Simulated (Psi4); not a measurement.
# KI (Potassium Iodide) at CAM-B3LYP/def2-TZVPPD (core potential)

What is the vertical singlet–triplet gap of KI (Potassium Iodide) at CAM-B3LYP/def2-TZVPPD (core potential)? 

The results are computed with Psi4 1.11.

3 further runs of the same task are left out: 3 that didn't finish.

## Step 1: The system as given

KI: 2 atoms, total charge 0, spin state singlet. SMILES: `[K][I]`. Geometry: the measured bond length.

Bond lengths: K1–I2 3.048 Å.

## Step 2: Energy and forces at CAM-B3LYP/def2-TZVPPD (core potential)

Contents of job.json:

```json
{
  "schema_name": "qcschema_input",
  "schema_version": 1,
  "molecule": {
    "schema_name": "qcschema_molecule",
    "schema_version": 2,
    "symbols": ["K", "I"],
    "geometry": [0.0, 0.0, 0.0, 0.0, 0.0, 5.75959043],
    "molecular_charge": 0,
    "molecular_multiplicity": 1,
    "fix_symmetry": "c1"
  },
  "driver": "gradient",
  "model": {
    "method": "cam-b3lyp",
    "basis": "def2-TZVPPD"
  },
  "keywords": {
    "puream": true,
    "e_convergence": 1e-09,
    "d_convergence": 1e-08,
    "scf_type": "pk",
    "dft_radial_points": 99,
    "dft_spherical_points": 590,
    "scf_properties": ["WIBERG_LOWDIN_INDICES", "QUADRUPOLE", "DIPOLE"]
  }
}
```

Started as:

```
$ psi4 --qcschema job.json -n 1 --memory 1600MB
```

stdout:

```text
[...]
    !!!  WARNING: ECP capability is in beta. Please check occupations closely.  !!!
[...]
  Running in c1 symmetry.
[...]
  Nuclear repulsion =   82.471141962780152
[...]
  Multiplicity = 1
[...]
  Nalpha       = 22
  Nbeta        = 22
[...]
    Number of basis functions: 95
[...]
   @RKS iter   1:  -897.16501465173280   -2.09134e+00   1.12890e-02 DIIS/ADIIS
[...]
   @RKS iter  12:  -897.74318748768189   -5.00222e-12   6.59524e-09 DIIS
[...]
    Orbital Energies [Eh]
    ---------------------
    Doubly Occupied:
       1A   -129.897021     2A    -13.310801     3A    -10.654140
       4A    -10.654140     5A    -10.653663     6A     -6.811325
       7A     -4.830432     8A     -4.829574     9A     -4.829574
      10A     -1.878004    11A     -1.877532    12A     -1.877532
      13A     -1.876672    14A     -1.876669    15A     -1.488636
      16A     -0.845578    17A     -0.845578    18A     -0.844124
      19A     -0.663036    20A     -0.258533    21A     -0.246627
      22A     -0.246627
[...]
  @RKS Final Energy:  -897.74318748768189
   => Energetics <=
    Nuclear Repulsion Energy =             82.4711419627801519
    One-Electron Energy =               -1509.1760528745112424
    Two-Electron Energy =                 570.9744365797454293
    DFT Exchange-Correlation Energy =     -42.0127131556962468
    Empirical Dispersion Energy =           0.0000000000000000
    VV10 Nonlocal Energy =                  0.0000000000000000
    Total Energy =                       -897.7431874876818938
[...]
 Multipole Moments:
 ------------------------------------------------------------------------------------
     Multipole            Electronic (a.u.)      Nuclear  (a.u.)        Total (a.u.)
 ------------------------------------------------------------------------------------
 L = 1.  Multiply by 2.5417464519 to convert [e a0] to [Debye]
 Dipole X            :          0.0000018            0.0000000            0.0000018
 Dipole Y            :         -0.0000000            0.0000000           -0.0000000
 Dipole Z            :         45.5411620          -49.9014528           -4.3602908
 Magnitude           :                                                    4.3602908
 L = 2.  Multiply by 1.3450342976 to convert [e a0^2] to [Debye ang]
 Quadrupole XX       :        -31.0246347            0.0000000          -31.0246347
 Quadrupole XY       :          0.0000000            0.0000000            0.0000000
[...]
  -Total Gradient:
     Atom            X                  Y                   Z
    ------   -----------------  -----------------  -----------------
       1        0.000000005774    -0.000000000231     0.002281170878
       2       -0.000000005768     0.000000000231    -0.002297278119
[...]
```

The result, in JSON:

```text
{
 "driver": "gradient",
 "model": {
  "method": "cam-b3lyp",
  "basis": "def2-TZVPPD"
 },
 "success": true,
 "return_result": [5.773885057447967e-09, -2.311250349428089e-10, 0.002281170878369756, -5.767621421496519e-09, 2.311916766340356e-10, -0.002297278119488034],
 "properties": {
  "calcinfo_nbasis": 95,
  "calcinfo_nmo": 95,
  "calcinfo_nalpha": 22,
  "calcinfo_nbeta": 22,
  "calcinfo_natom": 2,
  "nuclear_repulsion_energy": 82.47114196278015,
  "return_energy": -897.7431874876819,
  "return_gradient": [5.773885057447967e-09, -2.311250349428089e-10, 0.002281170878369756, -5.767621421496519e-09, 2.311916766340356e-10, -0.002297278119488034],
  "scf_one_electron_energy": -1509.1760528745112,
  "scf_two_electron_energy": 570.9744365797454,
  "scf_xc_energy": -42.01271315569625,
  "scf_dipole_moment": [1.7831329699269693e-06, -4.02084592478243e-08, -4.36029081160077],
  "scf_total_energy": -897.7431874876819,
  "scf_total_gradient": [5.773885057447967e-09, -2.311250349428089e-10, 0.002281170878369756, -5.767621421496519e-09, 2.311916766340356e-10, -0.002297278119488034],
  "scf_iterations": 12
 }
}
```

Run time: 39 s. Hardware: 1 thread of Intel Xeon Platinum 8259CL at 2.50GHz (Skylake/Cascade Lake), shared host; peak memory 0.7 GiB.

## Step 3: The triplet: the energy at UCAM-B3LYP/def2-TZVPPD (core potential)

Contents of ik.xyz:

```xyz
2
IK
K      0.000000     0.000000     0.000000
I      0.000000     0.000000     3.047844
```

Contents of run.py:

```python
import psi4

psi4.set_memory(1600000000)
psi4.set_num_threads(1)
psi4.core.set_output_file('ik.out', False)

with open('ik.xyz') as f:
    atoms = ''.join(f.readlines()[2:])
geom = psi4.geometry('0 3\n' + atoms + 'symmetry c1')

psi4.set_options({
    'basis': 'def2-TZVPPD',
    'reference': 'uks',
    'puream': True,
    'e_convergence': 1e-09,
    'd_convergence': 1e-08,
    'scf_type': 'pk',
    'dft_radial_points': 99,
    'dft_spherical_points': 590,
    'maxiter': 100,
})

result, w = psi4.energy("cam-b3lyp", return_wfn=True)
psi4.oeprop(w, "QUADRUPOLE", "WIBERG_LOWDIN_INDICES", "DIPOLE")
print('E =', round(result, 9))
```

Started as:

```
$ python run.py
```

ik.out:

```text
[...]
    !!!  WARNING: ECP capability is in beta. Please check occupations closely.  !!!
[...]
  Running in c1 symmetry.
[...]
  Nuclear repulsion =   82.471141918106710
[...]
  Multiplicity = 3
[...]
  Nalpha       = 23
  Nbeta        = 21
[...]
    Number of basis functions: 95
[...]
   @UKS iter   1:  -897.12023334703417   -1.98372e+00   9.66267e-03 DIIS/ADIIS
[...]
   @UKS iter  24:  -897.60320012530974   -3.63798e-11   9.09124e-09 DIIS
[...]
   @S^2 Observed:                2.002697606E+00
[...]
    Orbital Energies [Eh]
    ---------------------
    Alpha Occupied:
       1A   -129.864992     2A    -13.279438     3A    -10.622531
       4A    -10.622444     5A    -10.622108     6A     -6.975820
       7A     -5.007536     8A     -4.987758     9A     -4.987409
      10A     -2.052719    11A     -2.047441    12A     -2.046991
      13A     -2.031054    14A     -2.030933    15A     -1.459597
      16A     -0.840680    17A     -0.814889    18A     -0.814420
      19A     -0.805871    20A     -0.421933    21A     -0.388328
      22A     -0.380582    23A     -0.121936
    Alpha Virtual:
      24A     -0.001508    25A      0.000420    26A      0.001304
[...]
  @UKS Final Energy:  -897.60320012530974
   => Energetics <=
    Nuclear Repulsion Energy =             82.4711419181067100
    One-Electron Energy =               -1505.7436417881049238
    Two-Electron Energy =                 567.6024400749536198
    DFT Exchange-Correlation Energy =     -41.9331403302651893
    Empirical Dispersion Energy =           0.0000000000000000
    VV10 Nonlocal Energy =                  0.0000000000000000
    Total Energy =                       -897.6032001253097405
[...]
 Multipole Moments:
 ------------------------------------------------------------------------------------
     Multipole            Electronic (a.u.)      Nuclear  (a.u.)        Total (a.u.)
 ------------------------------------------------------------------------------------
 L = 1.  Multiply by 2.5417464519 to convert [e a0] to [Debye]
 Dipole X            :          0.0000077            0.0000000            0.0000077
 Dipole Y            :          0.0000289            0.0000000            0.0000289
 Dipole Z            :         50.9899877          -49.9014529            1.0885348
 Magnitude           :                                                    1.0885348
 L = 2.  Multiply by 1.3450342976 to convert [e a0^2] to [Debye ang]
 Quadrupole XX       :        -36.0637946            0.0000000          -36.0637946
 Quadrupole XY       :         -0.8385338            0.0000000           -0.8385338
[...]
```

The script printed:

```text
E = -897.603200125
```

It took 35 s on 1 thread of Intel Xeon Platinum 8259CL at 2.50GHz (Skylake/Cascade Lake), shared host; peak memory 0.7 GiB.

## Step 4: Summary of results

Level: CAM-B3LYP/def2-TZVPPD (core potential).

```
                                        quantity          value
                           singlet: total energy  -897.74319 Eh
                          singlet: dipole moment        11.08 D
                            singlet: HOMO energy       -6.71 eV
                            singlet: LUMO energy       -1.13 eV
                          singlet: HOMO–LUMO gap        5.58 eV
               singlet: largest force on an atom     0.118 eV/Å
                           triplet: total energy  -897.60320 Eh
                          triplet: dipole moment         2.77 D
     triplet: HOMO energy (highest over α and β)       -3.32 eV
                                   triplet: ⟨S²⟩          2.003
vertical energy of the triplet above the singlet       3.809 eV
```

**Reading.** At this shape the triplet lies 3.81 eV (368 kJ/mol) above the singlet.
